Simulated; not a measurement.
# Ga2TeO3: one candidate of a structure search, part 2 of 3

Aim: relax a trial structure of Ga2TeO3 and see where it ends.

DFT PBE, scalar-relativistic, plane waves, PAW.

### Step 4. Relaxation on the finer mesh

The end of the coarse run is made exact in the group found at a tolerance of 0.06 Å and reduced to its primitive cell.

Contents of input.yaml:

```yaml
crystal:
  lattice:
    - [-2.9098628654, 2.9098628654, 3.5147562622]
    - [2.9098628654, -2.9098628654, 3.5147562622]
    - [2.9098628654, 2.9098628654, -3.5147562622]
  atoms:
    - { symbol: Ga, position: [0.75, 0.25, 0.5] }
    - { symbol: Ga, position: [0.25, 0.75, 0.5] }
    - { symbol: Te, position: [0.0, 0.0, 0.0] }
    - { symbol: O, position: [0.5, 0.0, 0.5] }
    - { symbol: O, position: [0.0, 0.5, 0.5] }
    - { symbol: O, position: [0.5, 0.5, 0.0] }
basis:
  ecutwfc: 420
kpoints:
  mp_grid: { grid: [10, 10, 10] }
hamiltonian:
  xc: pbe
scf:
  occupations: { method: gaussian, width: 0.1 }
output:
  forces: true
  stress: true
  eigenvalues: true
  write_density: true
  write_potential: true
  elf: true
  volumetric_format: npy
relax:
  adjacent_minimum: "off"
  f_tol: 0.01
  max_steps: 80
  cell: { stress_tol: 0.05 }
```

The run is started by

```console
> dft run input.yaml --threads 1 --pin off --max-ram 2560MiB --backend cpu --events-out ev --progress --plain --runs-dir out
```

What it wrote:

```text
Warning: RAYON_NUM_THREADS=1 ignored (pool sized by the plan → 1); use --threads N
Engine: dft, x86_64-unknown-linux-gnu
Pseudopotentials: kind: paw
Pseudopotential: Ga, paw, valence charge 13, recommended cutoff 420 eV (normal), Ga.paw
Pseudopotential: Te, paw, valence charge 16, recommended cutoff 420 eV (normal), Te.paw
Pseudopotential: O, paw, valence charge 6, recommended cutoff 420 eV (normal), O.paw
Functional definition: PBE
  parameter kappa = 0.804
  parameter beta = 0.06672455060314922
  exchange = pbe_x(kappa = kappa, mu = beta*pi^2/3)
  correlation = pbe_c(beta = beta)
Crystal: 6 atoms, lattice volume = 119.042 Å³
Basis set: ecut = 420 eV, 2323 PW (Γ), exchange–correlation on 80×80×80 points (8 copies of the dense FFT grid, shifted against one another)
Bands: 36, of which v1, the nominal top of the filled ones, is band 30 counted from 1 (29 counted from 0)
Symmetry: 16 space group operations
Space group: I4/mmm (ITA 139), of the structure as read, at distance tolerance 4.9e-5 Å
k-points: 102 of 1000
Non-local potential: Ga, projectors of the file, l = 0: 2, l = 1: 2, l = 2: 3, l = 3: 1
Non-local potential: Te, projectors of the file, l = 0: 2, l = 1: 2, l = 2: 2, l = 3: 2
Non-local potential: O, projectors of the file, l = 0: 2, l = 1: 2, l = 2: 1
PAW form: soft (Blöchl's): semilocal exchange-correlation on the pseudo side does not see the compensation charge
PAW one-centre angular grid: Ga, 590 points (default); XC on 64 Gauss nodes
PAW one-centre angular grid: Te, 590 points (default); XC on 64 Gauss nodes
PAW one-centre angular grid: O, 110 points (default); XC on 64 Gauss nodes
Initial density: superposition of atomic densities (neutral atoms: chi_scale 0, normalization atom), corrected by the library's trained network
Initial wavefunctions: pseudopotential atomic-orbital guess
Functional: x = pbe(κ = 0.804, μ = 0.2195149727645171), c = pbe(β = 0.06672455060314922)
SCF iter   1: F=—  HF=-16239.743587 eV  |F-HF|=—  |Δ(HF+E_count)|=         —  Δρ=3.67e-2  dr2=2.75e0  ethr=1.77e-3  ⟨swp⟩=7.1  Hψ=16399  notcnv=0
preconditioner: auto → LDOS  [metal: Δε(μ)=0.001 eV  Ē_g=12.724 eV  σ=0.100 eV  W_gap=0.01  n_scr=26 (ndim 8)  ℏωp=24.1 eV  f_vac=0.018  D(μ)=5.96/eV (n_scr^D=58)  β→1.0]
SCF iter   2: F=—  HF=-16239.679674 eV  |F-HF|=—  |Δ(HF+E_count)|=   6.39e-2  Δρ=5.22e-2  dr2=1.72e0  ethr=1.77e-3  ⟨swp⟩=2.0  Hψ=5643  notcnv=0  defer=115
SCF iter   3: F=—  HF=-16239.586257 eV  |F-HF|=—  |Δ(HF+E_count)|=   9.34e-2  Δρ=2.04e-2  dr2=2.42e-1  ethr=1.77e-3  ⟨swp⟩=1.0  Hψ=3557  notcnv=0  defer=115
SCF iter   4: F=—  HF=-16239.574740 eV  |F-HF|=—  |Δ(HF+E_count)|=   1.15e-2  Δρ=2.20e-3  dr2=5.36e-3  ethr=4.03e-4  ⟨swp⟩=1.0  Hψ=3557  notcnv=0  defer=115
SCF iter   5: F=—  HF=-16239.574904 eV  |F-HF|=—  |Δ(HF+E_count)|=   1.64e-4  Δρ=7.57e-4  dr2=1.27e-3  ethr=8.93e-6  ⟨swp⟩=2.2  Hψ=6239  notcnv=0  defer=108
SCF iter   6: F=—  HF=-16239.574668 eV  |F-HF|=—  |Δ(HF+E_count)|=   2.36e-4  Δρ=4.35e-4  dr2=2.77e-4  ethr=2.11e-6  ⟨swp⟩=2.0  Hψ=5234  notcnv=0  defer=108
SCF iter   7: F=—  HF=-16239.574592 eV  |F-HF|=—  |Δ(HF+E_count)|=   7.61e-5  Δρ=2.55e-4  dr2=1.25e-4  ethr=4.61e-7  ⟨swp⟩=2.0  Hψ=5750  notcnv=0  defer=104
SCF iter   8: F=—  HF=-16239.574589 eV  |F-HF|=—  |Δ(HF+E_count)|=   2.65e-6  Δρ=5.31e-5  dr2=2.13e-6  ethr=2.08e-7  ⟨swp⟩=1.0  Hψ=3607  notcnv=0  defer=102
SCF iter   9: F=—  HF=-16239.574586 eV  |F-HF|=—  |Δ(HF+E_count)|=   3.10e-6  Δρ=1.25e-5  dr2=1.50e-7  ethr=3.56e-9  ⟨swp⟩=2.0  Hψ=4171  notcnv=0  defer=101
SCF iter  10: F=-16239.574586 eV  HF=-16239.574586 eV  |F-HF|=8.28e-9  |Δ(HF+E_count)|=   5.67e-9  Δρ=2.44e-6  dr2=8.53e-9  ethr=1.67e-10  ⟨swp⟩=12.6  Hψ=25322  notcnv=0
SCF 1 converged in 10 iterations: F = -16239.574586 eV  dr2 = 8.53e-9
relax step   1: F+E_penalty+E_count = -16239.57458603 eV  Δ(F+E_penalty+E_count) = +0.000e0 eV  max|allowed force component| = 1.735e-18 eV/Å  Δτ_max = 0.0000 Å  P = -0.068 GPa  Ω = 119.042 Å³  (10 SCF iters, dr2 threshold 1.00e-7 eV, accepted)
Crystal: 6 atoms, lattice volume = 118.044 Å³
Basis set: ecut = 420 eV, 2307 PW (Γ), exchange–correlation on 80×80×80 points (8 copies of the dense FFT grid, shifted against one another)
Initial density: handed on by an earlier stage of this run
Initial wavefunctions: those handed on with the density
iter 1 solved again at ethr=4.38e-6 eV; its pass at ethr=3.10e-3 eV (dr2=2.63e-3 eV) is discarded
SCF iter   1: F=—  HF=-16239.578667 eV  |F-HF|=—  |Δ(HF+E_count)|=         —  Δρ=1.73e-3  dr2=2.42e-3  ethr=4.38e-6  ⟨swp⟩=2.0  Hψ=17015  notcnv=0
preconditioner: auto → Kerker (q_TF=auto, 2.437 Å⁻¹)  [metal: Δε(μ)=0.005 eV  Ē_g=12.734 eV  σ=0.100 eV  W_gap=0.03  n_scr=26 (ndim 8)  ℏωp=24.2 eV  f_vac=0.002  D(μ)=9.27/eV (n_scr^D=104)]
SCF iter   2: F=—  HF=-16239.578399 eV  |F-HF|=—  |Δ(HF+E_count)|=   2.69e-4  Δρ=5.60e-4  dr2=6.16e-4  ethr=4.03e-6  ⟨swp⟩=1.0  Hψ=3672  notcnv=0
SCF iter   3: F=—  HF=-16239.578347 eV  |F-HF|=—  |Δ(HF+E_count)|=   5.16e-5  Δρ=1.87e-4  dr2=7.16e-5  ethr=1.03e-6  ⟨swp⟩=1.0  Hψ=3672  notcnv=0
SCF iter   4: F=—  HF=-16239.578331 eV  |F-HF|=—  |Δ(HF+E_count)|=   1.57e-5  Δρ=7.26e-5  dr2=5.36e-6  ethr=1.19e-7  ⟨swp⟩=2.0  Hψ=4914  notcnv=0
SCF iter   5: F=—  HF=-16239.578331 eV  |F-HF|=—  |Δ(HF+E_count)|=   6.98e-9  Δρ=3.80e-5  dr2=2.28e-6  ethr=8.94e-9  ⟨swp⟩=2.0  Hψ=5992  notcnv=0
SCF iter   6: F=-16239.578332 eV  HF=-16239.578332 eV  |F-HF|=6.01e-8  |Δ(HF+E_count)|=   1.09e-7  Δρ=1.38e-5  dr2=2.81e-7  ethr=5.18e-10  ⟨swp⟩=7.9  Hψ=27418  notcnv=0
SCF 2 converged in 6 iterations: F = -16239.578332 eV  dr2 = 2.81e-7
relax step   2: F+E_penalty+E_count = -16239.57833161 eV  Δ(F+E_penalty+E_count) = -3.746e-3 eV  max|allowed force component| = 7.228e-19 eV/Å  Δτ_max = 0.0000 Å  P = +0.168 GPa  Ω = 118.044 Å³  energy of the carried Pulay correction = +2.315e-3 eV  (6 SCF iters, dr2 threshold 3.11e-7 eV, accepted)
Crystal: 6 atoms, lattice volume = 115.925 Å³
Basis set: ecut = 420 eV, 2251 PW (Γ), exchange–correlation on 80×80×80 points (8 copies of the dense FFT grid, shifted against one another)
iter 1 solved again at ethr=1.72e-4 eV; its pass at ethr=3.10e-3 eV (dr2=1.03e-1 eV) is discarded
SCF iter   1: F=—  HF=-16239.602461 eV  |F-HF|=—  |Δ(HF+E_count)|=         —  Δρ=1.22e-2  dr2=1.02e-1  ethr=1.72e-4  ⟨swp⟩=1.0  Hψ=17304  notcnv=0
preconditioner: auto → Kerker (q_TF=auto, 2.445 Å⁻¹)  [metal: Δε(μ)=0.001 eV  Ē_g=12.697 eV  σ=0.100 eV  W_gap=0.00  n_scr=26 (ndim 8)  ℏωp=24.4 eV  f_vac=0.000  D(μ)=11.31/eV (n_scr^D=152)]
SCF iter   2: F=—  HF=-16239.590140 eV  |F-HF|=—  |Δ(HF+E_count)|=   1.23e-2  Δρ=3.87e-3  dr2=2.19e-2  ethr=1.69e-4  ⟨swp⟩=1.0  Hψ=3676  notcnv=0
SCF iter   3: F=—  HF=-16239.588413 eV  |F-HF|=—  |Δ(HF+E_count)|=   1.73e-3  Δρ=1.38e-3  dr2=4.16e-3  ethr=3.66e-5  ⟨swp⟩=1.0  Hψ=3672  notcnv=0
SCF iter   4: F=—  HF=-16239.587833 eV  |F-HF|=—  |Δ(HF+E_count)|=   5.80e-4  Δρ=4.20e-4  dr2=2.61e-4  ethr=6.93e-6  ⟨swp⟩=1.6  Hψ=3737  notcnv=0
SCF iter   5: F=—  HF=-16239.587804 eV  |F-HF|=—  |Δ(HF+E_count)|=   2.91e-5  Δρ=1.09e-4  dr2=1.75e-5  ethr=4.34e-7  ⟨swp⟩=2.0  Hψ=5715  notcnv=0
SCF iter   6: F=—  HF=-16239.587797 eV  |F-HF|=—  |Δ(HF+E_count)|=   7.18e-6  Δρ=7.19e-5  dr2=6.02e-6  ethr=2.92e-8  ⟨swp⟩=2.0  Hψ=5899  notcnv=0
SCF iter   7: F=—  HF=-16239.587798 eV  |F-HF|=—  |Δ(HF+E_count)|=   1.75e-6  Δρ=2.28e-5  dr2=9.02e-7  ethr=1.00e-8  ⟨swp⟩=2.4  Hψ=5918  notcnv=0
SCF iter   8: F=-16239.587799 eV  HF=-16239.587799 eV  |F-HF|=3.97e-8  |Δ(HF+E_count)|=   6.23e-7  Δρ=7.85e-6  dr2=9.45e-8  ethr=1.00e-9  ⟨swp⟩=10.0  Hψ=27701  notcnv=0
SCF 3 converged in 8 iterations: F = -16239.587799 eV  dr2 = 9.45e-8
relax step   3: F+E_penalty+E_count = -16239.58779907 eV  Δ(F+E_penalty+E_count) = -9.467e-3 eV  max|allowed force component| = 2.674e-18 eV/Å  Δτ_max = 0.0000 Å  P = -0.031 GPa  Ω = 115.925 Å³  energy of the carried Pulay correction = +8.003e-3 eV  (8 SCF iters, dr2 threshold 6.00e-7 eV, accepted)
[... from here on, the SCF cycles and remarks between the steps are left out ...]
relax step   4: F+E_penalty+E_count = -16239.58917736 eV  Δ(F+E_penalty+E_count) = -1.378e-3 eV  max|allowed force component| = 1.301e-18 eV/Å  Δτ_max = 0.0000 Å  P = +0.013 GPa  Ω = 115.430 Å³  energy of the carried Pulay correction = +9.261e-3 eV  (10 SCF iters, accepted)
relax step   5: F+E_penalty+E_count = -16239.58226199 eV  Δ(F+E_penalty+E_count) = +6.915e-3 eV  max|allowed force component| = 1.446e-18 eV/Å  Δτ_max = 0.0000 Å  P = -0.084 GPa  Ω = 115.430 Å³  stress off target by 1.49e-1 GPa  SCF on the basis re-selected at this cell (its energy is not comparable with the rows above)  (8 SCF iters)
relax step   6: F+E_penalty+E_count = -16239.59025673 eV  Δ(F+E_penalty+E_count) = -7.995e-3 eV  max|allowed force component| = 3.469e-18 eV/Å  Δτ_max = 0.0000 Å  P = +0.096 GPa  Ω = 112.983 Å³  energy of the carried Pulay correction = +6.233e-3 eV  (9 SCF iters, dr2 threshold 5.57e-8 eV, accepted)
relax step   7: F+E_penalty+E_count = -16239.59116131 eV  Δ(F+E_penalty+E_count) = -9.046e-4 eV  max|allowed force component| = 6.650e-18 eV/Å  Δτ_max = 0.0000 Å  P = -0.030 GPa  Ω = 112.744 Å³  energy of the carried Pulay correction = +6.988e-3 eV  (8 SCF iters, dr2 threshold 1.12e-7 eV, accepted)
relax step   8: F+E_penalty+E_count = -16239.59200350 eV  Δ(F+E_penalty+E_count) = -8.422e-4 eV  max|allowed force component| = 5.204e-18 eV/Å  Δτ_max = 0.0000 Å  P = -0.005 GPa  Ω = 112.430 Å³  energy of the carried Pulay correction = +7.801e-3 eV  (10 SCF iters, accepted)
relax step   9: F+E_penalty+E_count = -16239.58620922 eV  Δ(F+E_penalty+E_count) = +5.794e-3 eV  max|allowed force component| = 8.384e-18 eV/Å  Δτ_max = 0.0000 Å  P = -0.091 GPa  Ω = 112.430 Å³  stress off target by 1.41e-1 GPa  SCF on the basis re-selected at this cell (its energy is not comparable with the rows above)  (8 SCF iters)
relax step  10: F+E_penalty+E_count = -16239.59722635 eV  Δ(F+E_penalty+E_count) = -1.102e-2 eV  max|allowed force component| = 9.830e-18 eV/Å  Δτ_max = 0.0000 Å  P = +0.293 GPa  Ω = 108.067 Å³  energy of the carried Pulay correction = +1.120e-2 eV  (9 SCF iters, dr2 threshold 4.97e-8 eV, rejected (line search))
relax step  11: F+E_penalty+E_count = -16239.59206440 eV  Δ(F+E_penalty+E_count) = -5.855e-3 eV  max|allowed force component| = 6.361e-18 eV/Å  Δτ_max = 0.0000 Å  P = -0.014 GPa  Ω = 110.756 Å³  energy of the carried Pulay correction = +4.271e-3 eV  (12 SCF iters, accepted)
relax step  12: F+E_penalty+E_count = -16239.59493603 eV  Δ(F+E_penalty+E_count) = -2.872e-3 eV  max|allowed force component| = 6.650e-18 eV/Å  Δτ_max = 0.0000 Å  P = +0.036 GPa  Ω = 109.718 Å³  energy of the carried Pulay correction = +6.967e-3 eV  (11 SCF iters, accepted)
relax step  13: F+E_penalty+E_count = -16239.58972692 eV  Δ(F+E_penalty+E_count) = +5.209e-3 eV  max|allowed force component| = 5.204e-18 eV/Å  Δτ_max = 0.0000 Å  P = -0.038 GPa  Ω = 109.718 Å³  stress off target by 8.45e-2 GPa  SCF on the basis re-selected at this cell (its energy is not comparable with the rows above)  (7 SCF iters)
relax step  14: F+E_penalty+E_count = -16239.59306552 eV  Δ(F+E_penalty+E_count) = -3.339e-3 eV  max|allowed force component| = 2.891e-18 eV/Å  Δτ_max = 0.0000 Å  P = +0.047 GPa  Ω = 108.472 Å³  energy of the carried Pulay correction = +3.104e-3 eV  (8 SCF iters, dr2 threshold 1.79e-8 eV, accepted)
relax step  15: F+E_penalty+E_count = -16239.59220996 eV  Δ(F+E_penalty+E_count) = +8.556e-4 eV  max|allowed force component| = 4.915e-18 eV/Å  Δτ_max = 0.0000 Å  P = +0.002 GPa  Ω = 108.892 Å³  energy of the carried Pulay correction = +2.078e-3 eV  (7 SCF iters, dr2 threshold 1.44e-8 eV, accepted)
iter 1 solved again at ethr=2.59e-7 eV; its pass at ethr=3.10e-3 eV (dr2=1.55e-4 eV) is discarded
SCF iter   1: F=—  HF=-16239.590200 eV  |F-HF|=—  |Δ(HF+E_count)|=         —  Δρ=9.29e-5  dr2=7.46e-7  ethr=2.59e-7  ⟨swp⟩=3.2  Hψ=24858  notcnv=0
preconditioner: auto → Kerker (q_TF=auto, 2.470 Å⁻¹)  [metal: Δε(μ)=0.002 eV  Ē_g=12.554 eV  σ=0.100 eV  W_gap=0.01  n_scr=26 (ndim 8)  ℏωp=25.2 eV  f_vac=0.000  D(μ)=10.78/eV (n_scr^D=136)]
SCF iter   2: F=—  HF=-16239.590264 eV  |F-HF|=—  |Δ(HF+E_count)|=   6.39e-5  Δρ=4.78e-5  dr2=2.15e-7  ethr=1.24e-9  ⟨swp⟩=2.3  Hψ=6703  notcnv=0
SCF iter   3: F=—  HF=-16239.590280 eV  |F-HF|=—  |Δ(HF+E_count)|=   1.63e-5  Δρ=6.46e-6  dr2=7.14e-9  ethr=3.58e-10  ⟨swp⟩=2.0  Hψ=6256  notcnv=0
SCF iter   4: F=—  HF=-16239.590280 eV  |F-HF|=—  |Δ(HF+E_count)|=   2.28e-7  Δρ=1.95e-6  dr2=2.68e-9  ethr=1.19e-11  ⟨swp⟩=2.0  Hψ=6246  notcnv=0
SCF iter   5: F=—  HF=-16239.590280 eV  |F-HF|=—  |Δ(HF+E_count)|=   1.29e-9  Δρ=4.67e-7  dr2=2.51e-10  ethr=4.46e-12  ⟨swp⟩=2.1  Hψ=5673  notcnv=0
SCF iter   6: F=-16239.590280 eV  HF=-16239.590280 eV  |F-HF|=2.00e-11  |Δ(HF+E_count)|=  1.36e-10  Δρ=1.83e-7  dr2=5.05e-11  ethr=1.00e-12  ⟨swp⟩=6.4  Hψ=17698  notcnv=0
SCF 16 converged in 6 iterations: F = -16239.590280 eV  dr2 = 5.05e-11
relax step  16: F+E_penalty+E_count = -16239.59028039 eV  Δ(F+E_penalty+E_count) = +1.930e-3 eV  max|allowed force component| = 3.759e-18 eV/Å  Δτ_max = 0.0000 Å  P = -0.013 GPa  Ω = 108.892 Å³  stress off target by 2.42e-2 GPa  SCF on the basis re-selected at this cell (its energy is not comparable with the rows above)  (6 SCF iters)
basis re-selected at this cell: Δ(F+E_penalty+E_count) = +1.930e-3 eV, ΔP = -0.014 GPa vs the last step (what re-selecting the basis moved, of the pressure what is left beyond the Pulay correction that the steps carried, after the strain that the cell walked since its last selection, with what the two solves' SCF thresholds leave and, on support functions, any second-order correction that the steps lacked; it is no measure of the basis error at this ecutwfc). This SCF's stress stands 2.42e-2 GPa from its target on what of the cell is left free (relax.cell.stress_tol is 5.00e-2 GPa) and its largest allowed force component is 3.76e-18 eV/Å (relax.f_tol is 1.00e-2 eV/Å): within both
SCF converged after 6 iterations
Free energy (F): -16239.590280 eV
Harris-Foulkes:  -16239.590280 eV  (|F-HF|=2.00e-11)
Internal energy: -16239.536404 eV  (E = F + TS)
E sigma→0 (E₀):  -16239.563342 eV
Entropy (-TS):   -0.053876 eV (-8.979 meV/atom)
Fermi energy:    6.645698 eV
--- Per-component energies (eV) ---
  E_band       = -494.433656
  E_kinetic    = 921.639088
  E_local      = -6502.701198  (includes V_loc(G=0)·N_el)
  E_nonlocal   = 690.173028
  E_hartree    = 3102.076805
  E_xc         = -475.282407
  E_vxc        = -491.037719  (∫ρ·V_xc dr)
  E_paw        = -9117.442709  (= ΣΔE_a)
  E_vpaw       = -1316.666839  (= ΣTr[D̂ρ^β])
  E_aug_tail   = 0.006469  (compensation charges beyond the density's cutoff)
  E_ewald      = -4858.005480
  E_smearing   = -0.053876  (= −TS)
  E_closure    = 0.000000  (closes the sum)
  Σ components = -16239.590280   (vs F -16239.590280, Δ=0.00e0)
--- Forces (eV/Å), atoms counted from 1 ---
  atom   1  Ga     0.00000000     0.00000000     0.00000000
  atom   2  Ga     0.00000000     0.00000000     0.00000000
  atom   3  Te     0.00000000     0.00000000    -0.00000000
  atom   4  O      0.00000000     0.00000000     0.00000000
  atom   5  O      0.00000000     0.00000000     0.00000000
  atom   6  O      0.00000000     0.00000000     0.00000000
  max |Σ_I F_I| component: 8.67e-18 eV/Å
--- Stress (GPa, compression-positive) ---
       -0.024208       0.000000       0.000000
        0.000000      -0.024208       0.000000
        0.000000       0.000000       0.010485
  P = ⅓ Tr σ = -0.0126 GPa (-0.126 kbar)
--- Band table (eV; the first three rows and the last of 102) ---
  k-point 0: bands = ["-30.8608", "-30.8571", "-30.7019", "-30.7019", "-30.6394", "-13.5341", "-12.5149", "-9.3308", "-9.0172", "-9.0058", "-8.9887", "-8.9802", "-8.9310", "-8.9310", "-8.8513", "-8.8513", "-8.6130", "-8.0090", "-4.1281", "-1.3800", "-0.0944", "1.1129", "1.1129", "2.7224", "2.7224", "4.0176", "4.6183", "6.5194", "6.6935", "6.6935", "7.0309", "7.0309", "7.6156", "7.6156", "10.0684", "11.9189"]
  k-point 1: bands = ["-30.8608", "-30.8570", "-30.7019", "-30.7019", "-30.6393", "-13.5264", "-12.5209", "-9.3310", "-9.0156", "-9.0047", "-8.9896", "-8.9819", "-8.9345", "-8.9293", "-8.8521", "-8.8513", "-8.6045", "-8.0120", "-4.1982", "-1.4144", "-0.0821", "1.2030", "1.2462", "2.7275", "2.7657", "4.0291", "4.3872", "6.5051", "6.6424", "6.6564", "7.1739", "7.4129", "7.4140", "7.4913", "10.1060", "11.7315"]
  k-point 2: bands = ["-30.8608", "-30.8570", "-30.7020", "-30.7019", "-30.6393", "-13.5059", "-12.5364", "-9.3316", "-9.0114", "-9.0019", "-8.9917", "-8.9864", "-8.9438", "-8.9250", "-8.8542", "-8.8511", "-8.5813", "-8.0195", "-4.3738", "-1.5016", "-0.0494", "1.4586", "1.6048", "2.7481", "2.8899", "3.9458", "4.0307", "6.4913", "6.4950", "6.5768", "6.8816", "7.2162", "7.5493", "8.2683", "10.2378", "10.9897"]
  k-point 101: bands = ["-30.8607", "-30.8571", "-30.7019", "-30.7019", "-30.6394", "-13.3990", "-12.6780", "-9.3355", "-9.0320", "-9.0149", "-8.9876", "-8.9813", "-8.9175", "-8.9175", "-8.8577", "-8.8577", "-8.4459", "-7.9861", "-4.0824", "-2.3084", "0.0974", "0.4916", "0.4916", "3.0197", "3.0197", "4.4563", "5.3617", "6.6345", "6.6465", "6.6465", "7.3015", "7.3015", "10.1572", "10.1598", "10.1598", "11.2447"]
--- Relaxed structure (12 steps of the walk, 11 accepted, 4 SCFs on fresh bases) ---
  F+E_penalty+E_count = -16239.59028039 eV   max|allowed force component| = 3.759e-18 eV/Å   (the final SCF, on the basis selected at the relaxed cell)
  cell:  # Å, volume = 108.8919 Å³
    - [-2.727948220175859, 2.727948220175859, 3.6581660721460665]
    - [2.727948220175859, -2.727948220175859, 3.6581660721460665]
    - [2.727948220175859, 2.727948220175859, -3.6581660721460665]
  atoms:
    - { symbol: Ga, position: [0.75, 0.25000000000000006, 0.5] }
    - { symbol: Ga, position: [0.25000000000000006, 0.75, 0.5] }
    - { symbol: Te, position: [-1.5472118983729705e-34, 5.26044470591963e-34, 4.313175047671279e-34] }
    - { symbol: O, position: [0.5, -5.7242072945374055e-34, 0.5] }
    - { symbol: O, position: [-6.728760789819309e-35, 0.5, 0.5] }
    - { symbol: O, position: [0.5, 0.5, 1.6357375542817763e-34] }
```

It took 5.6 min on 1 thread of AMD EPYC 7R43 (Zen 3), shared host; peak memory 0.69 GiB.

Step by step:

| step | E - E(step 1) (eV/cell) | largest force component (eV/Å) | pressure (GPa) | volume (Å³) |
| --- | --- | --- | --- | --- |
| 1 | 0.0000 | 0.0000 | -0.07 | 119.04 |
| 2 | -0.0037 | 0.0000 | 0.17 | 118.04 |
| 3 | -0.0132 | 0.0000 | -0.03 | 115.92 |
| 4 | -0.0146 | 0.0000 | 0.01 | 115.43 |
| 5 | -0.0077 | 0.0000 | -0.08 | 115.43 |
| 6 | -0.0157 | 0.0000 | 0.10 | 112.98 |
| 7 | -0.0166 | 0.0000 | -0.03 | 112.74 |
| 8 | -0.0174 | 0.0000 | -0.01 | 112.43 |
| 9 | -0.0116 | 0.0000 | -0.09 | 112.43 |
| 10 | -0.0226 | 0.0000 | 0.29 | 108.07 |
| 11 | -0.0175 | 0.0000 | -0.01 | 110.76 |
| 12 | -0.0203 | 0.0000 | 0.04 | 109.72 |
| 13 | -0.0151 | 0.0000 | -0.04 | 109.72 |
| 14 | -0.0185 | 0.0000 | 0.05 | 108.47 |
| 15 | -0.0176 | 0.0000 | 0.00 | 108.89 |
| 16 | -0.0157 | 0.0000 | -0.01 | 108.89 |

Step 1 is the start. Steps 5, 9, 13, 16 each repeat the geometry before them on a plane-wave basis chosen anew, so the energy can jump there without any move. Step 10 was tried and not accepted. The walk judges its steps with a correction for the finite basis (Pulay term) that this column leaves out, so accepted steps can climb here and lower ones be refused.

Lengths and angles in the start's conventional setting:

|  | before | after | change |
| --- | --- | --- | --- |
| a (Å) | 5.820 | 5.456 | -6.3 % |
| b (Å) | 5.820 | 5.456 | -6.3 % |
| c (Å) | 7.030 | 7.316 | +4.1 % |
| volume (Å³/atom) | 19.84 | 18.15 | -8.5 % |
| shortest distance (Å) | 1.757 | 1.829 | +4.1 % |
| space group (0.01 Å) | I4/mmm | I4/mmm | same |

The run keeps the 16 symmetry operations of the start, so it could not have lowered the symmetry.

Axes a, b and c in the maps are those of this run's conventional cell (a, b, c = 5.456, 5.456, 7.316 Å).

Density in a lattice plane of the grid's cell (edges 5.46 and 7.32 Å, at 0.000 of the third edge), which holds Ga and Te and O.

Values in e/Å³, 12 rows by 8 columns:
```
 3.95  0.80  0.18  0.51  2.01  0.51  0.18  0.80
 0.34  0.21  0.12  0.45  2.57  0.44  0.12  0.21
 0.07  0.06  0.09  1.38 44.59  1.38  0.09  0.06
 0.13  0.07  0.07  0.43  2.57  0.43  0.07  0.07
 1.86  0.42  0.07  0.50  2.01  0.51  0.07  0.42
 7.64  1.31  0.10  1.45  7.72  1.45  0.10  1.31
 1.86  0.42  0.07  0.51  2.01  0.50  0.07  0.42
 0.13  0.07  0.07  0.43  2.57  0.43  0.07  0.07
 0.07  0.06  0.09  1.38 44.59  1.38  0.09  0.06
 0.34  0.21  0.12  0.44  2.57  0.45  0.12  0.21
 3.95  0.80  0.18  0.51  2.01  0.51  0.18  0.80
17.52  2.78  0.24  1.38  7.72  1.38  0.24  2.78
```
Columns run along the first of these edges and rows up along the second, over one cell in 8 and 12 even steps from the bottom left corner. Atoms in the plane (fractional): Ga at (0.50, 0.75), Ga at (0.50, 0.25), Te at (0.00, 0.00), O at (0.50, 0.50), O at (0.50, 0.00), O at (0.00, 0.50).

ELF in the same plane.

Ten even steps from '0' (0.02) to '9' (0.86):
```
014542488788424541
456642256765224665
777642222222224677
665422220002222456
111112210201221111
000011220002211000
543101122222110134
997300356765300379
899600599799500699
379611797379711697
899600599799500699
997300356765300379
543101122222110134
000011220002211000
111112210201221111
665422220002222456
777642222222224677
456642256765224665
014542488788424541
402542597379524520
```
Columns run along the first of these edges and rows up along the second, over one cell in 18 and 20 even steps from the bottom left corner. Atoms in the plane (fractional): Ga at (0.50, 0.75), Ga at (0.50, 0.25), Te at (0.00, 0.00), O at (0.50, 0.50), O at (0.50, 0.00), O at (0.00, 0.50).

Both are smooth fields of the valence electrons: close to the nuclei they are not physical.

The highest ELF values outside the cores: 0.87 beside O, off the lines to its neighbours, 0.6 Å from O; 0.85 in the shell around O, 0.6 Å from O; 0.71 beside Te, off the lines to its neighbours, 1.3 Å from Te.

(Part 2 of 3 ends here.)
